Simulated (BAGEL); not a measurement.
**BHOF2 (difluorohydroxyborane): HF/3-21G (density fitting with cc-pvqz-jkfit)**

Aim: the vertical singlet–triplet gap of BHOF2 (difluorohydroxyborane) at HF/3-21G (density fitting with cc-pvqz-jkfit), from 2 runs. 

The results are computed with BAGEL 1.2.2.

2 further runs of the same task are left out: 2 set aside as unsound or not needed.

**1. The molecule**

The species is BHOF2 (5 atoms), meant as a singlet with charge 0. As SMILES, `OB(F)F`. The shape is that of a PBE0-D4/def2-TZVP optimisation.

Bond lengths: O1–B2 1.345 Å, B2–F3 1.317 Å, B2–F4 1.327 Å, O1–H5 0.960 Å. Angles: O1–B2–F3 119.5°, O1–B2–F4 122.2°, F3–B2–F4 118.3°, B2–O1–H5 113.5°.

**2. A single-point energy at HF/3-21G (density fitting with cc-pvqz-jkfit)**

The input, job.json:

```json
{ "bagel" : [

{
  "title" : "molecule",
  "basis" : "3-21g",
  "df_basis" : "cc-pvqz-jkfit",
  "angstrom" : true,
  "geometry" : [
    { "atom" : "O", "xyz" : [    0.038630,    1.000750,    0.174310 ] },
    { "atom" : "B", "xyz" : [    0.105760,   -0.342460,    0.137210 ] },
    { "atom" : "F", "xyz" : [    0.731030,   -0.986880,    1.100700 ] },
    { "atom" : "F", "xyz" : [   -0.439530,   -1.051930,   -0.843330 ] },
    { "atom" : "H", "xyz" : [   -0.435890,    1.380520,   -0.568880 ] }
  ]
},
{ "title" : "hf" },
{ "title" : "print", "file" : "orbitals.molden", "orbitals" : true }

]}
```

Command:

```
$ BAGEL_NUM_THREADS=1 BAGEL job.json > job.out
```

Standard output:

```text
* using 1 threads per process

  ===============================================================
  ===============================================================

  *** Geometry ***

  { "atom" : "O", "xyz" : [      0.073000,      1.891143,      0.329398 ] },
  { "atom" : "B", "xyz" : [      0.199857,     -0.647156,      0.259289 ] },
  { "atom" : "F", "xyz" : [      1.381446,     -1.864933,      2.080022 ] },
  { "atom" : "F", "xyz" : [     -0.830591,     -1.987860,     -1.593663 ] },
  { "atom" : "H", "xyz" : [     -0.823713,      2.608805,     -1.075027 ] },

  Number of auxiliary basis functions:      475

  Since a DF basis is specified, we compute 2- and 3-index integrals:
    o Being stored without compression. Storage requirement is 0.005 GB

  Number of basis functions:       38
  Number of electrons      :       32

    * METHOD: MOLECULE                             0.13

  *** RHF ***

  === Nuclear Repulsion ===
   112.7255987173

      * DIIS with orbital gradients will be used.

  === RHF iteration (3-21g) ===
      0       -297.41029925          0.04128230           0.02
      1       -297.54030439          0.02189299           0.02
      2       -297.58006131          0.00129499           0.02
      3       -297.58039125          0.00024642           0.02
      4       -297.58040097          0.00011356           0.02
      5       -297.58040289          0.00001991           0.02
      6       -297.58040300          0.00000380           0.02
      7       -297.58040300          0.00000123           0.02
      8       -297.58040300          0.00000048           0.02
      9       -297.58040300          0.00000012           0.02
     10       -297.58040300          0.00000004           0.02
     11       -297.58040300          0.00000001           0.02
     12       -297.58040300          0.00000000           0.02
    * SCF iteration converged.

    * Permanent dipole moment:
           (    0.442046,    -0.555811,     0.670019) a.u.

    * METHOD: HF                                   0.28

    * METHOD: PRINT                                0.00

  ===============================================================
```

Wall time 0.56 s (1 thread of Arm Neoverse V2, shared host).

**3. The triplet at the same level**

The input, input.json:

```json
{ "bagel": [

{
  "title": "molecule",
  "basis": "3-21g",
  "df_basis": "cc-pvqz-jkfit",
  "angstrom": true,
  "geometry": [
    { "atom": "O", "xyz": [       0.038630,       1.000750,       0.174310 ] },
    { "atom": "B", "xyz": [       0.105760,      -0.342460,       0.137210 ] },
    { "atom": "F", "xyz": [       0.731030,      -0.986880,       1.100700 ] },
    { "atom": "F", "xyz": [      -0.439530,      -1.051930,      -0.843330 ] },
    { "atom": "H", "xyz": [      -0.435890,       1.380520,      -0.568880 ] }
  ]
},

{ "title": "uhf", "nopen": 2 },

{ "title": "print", "file": "orbitals.molden", "orbitals": true }

]}
```

Command:

```
$ BAGEL_NUM_THREADS=1 BAGEL input.json > input.out
```

Standard output:

```text
* using 1 threads per process

  ===============================================================
  ===============================================================

  *** Geometry ***

  { "atom" : "O", "xyz" : [      0.073000,      1.891143,      0.329398 ] },
  { "atom" : "B", "xyz" : [      0.199857,     -0.647156,      0.259289 ] },
  { "atom" : "F", "xyz" : [      1.381446,     -1.864933,      2.080022 ] },
  { "atom" : "F", "xyz" : [     -0.830591,     -1.987860,     -1.593663 ] },
  { "atom" : "H", "xyz" : [     -0.823713,      2.608805,     -1.075027 ] },

  Number of auxiliary basis functions:      475

  Since a DF basis is specified, we compute 2- and 3-index integrals:
    o Being stored without compression. Storage requirement is 0.005 GB

  Number of basis functions:       38
  Number of electrons      :       32

    * METHOD: MOLECULE                             0.13

  *** Open-shell HF ***

  === Nuclear Repulsion ===
   112.7255987173

      * DIIS with orbital gradients will be used.

  === UHF iteration (3-21g) ===
      0       -297.05516183          0.07023432           0.03
      1       -297.17748264          0.04385455           0.04
      2       -297.21321717          0.02527079           0.03
      3       -297.22950459          0.00252299           0.03
      4       -297.23290372          0.00115442           0.04
      5       -297.23391865          0.00056169           0.03
      6       -297.23418726          0.00017011           0.03
      7       -297.23420367          0.00005708           0.04
      8       -297.23420546          0.00002173           0.03
      9       -297.23420553          0.00000685           0.03
     10       -297.23420555          0.00000224           0.04
     11       -297.23420555          0.00000088           0.03
     12       -297.23420555          0.00000046           0.03
     13       -297.23420555          0.00000017           0.04
     14       -297.23420555          0.00000005           0.03
     15       -297.23420555          0.00000003           0.03
     16       -297.23420555          0.00000002           0.04
     17       -297.23420555          0.00000002           0.04
     18       -297.23420555          0.00000001           0.03
    * SCF iteration converged.

    * S^2 (UHF) is 2.0033

    * Permanent dipole moment:
           (   -0.294356,     0.275095,    -0.456664) a.u.

    * METHOD: UHF                                  0.70

    * METHOD: PRINT                                0.00

  ===============================================================
```

It took 1 s on 1 thread of Arm Neoverse V2, shared host.

**4. Outcome**

Level: HF/3-21G (density fitting with cc-pvqz-jkfit).

| quantity | value |
| --- | --- |
| singlet: total energy | -297.58040 Eh |
| singlet: dipole moment | 2.48 D |
| singlet: HOMO energy | -15.03 eV |
| singlet: LUMO energy | 5.94 eV |
| singlet: HOMO–LUMO gap | 20.97 eV |
| triplet: total energy | -297.23421 Eh |
| triplet: dipole moment | 1.55 D |
| triplet: ⟨S²⟩ | 2.003 |
| vertical energy of the triplet above the singlet | 9.421 eV |

At this shape the triplet lies 9.42 eV (217 kcal/mol) above the singlet.
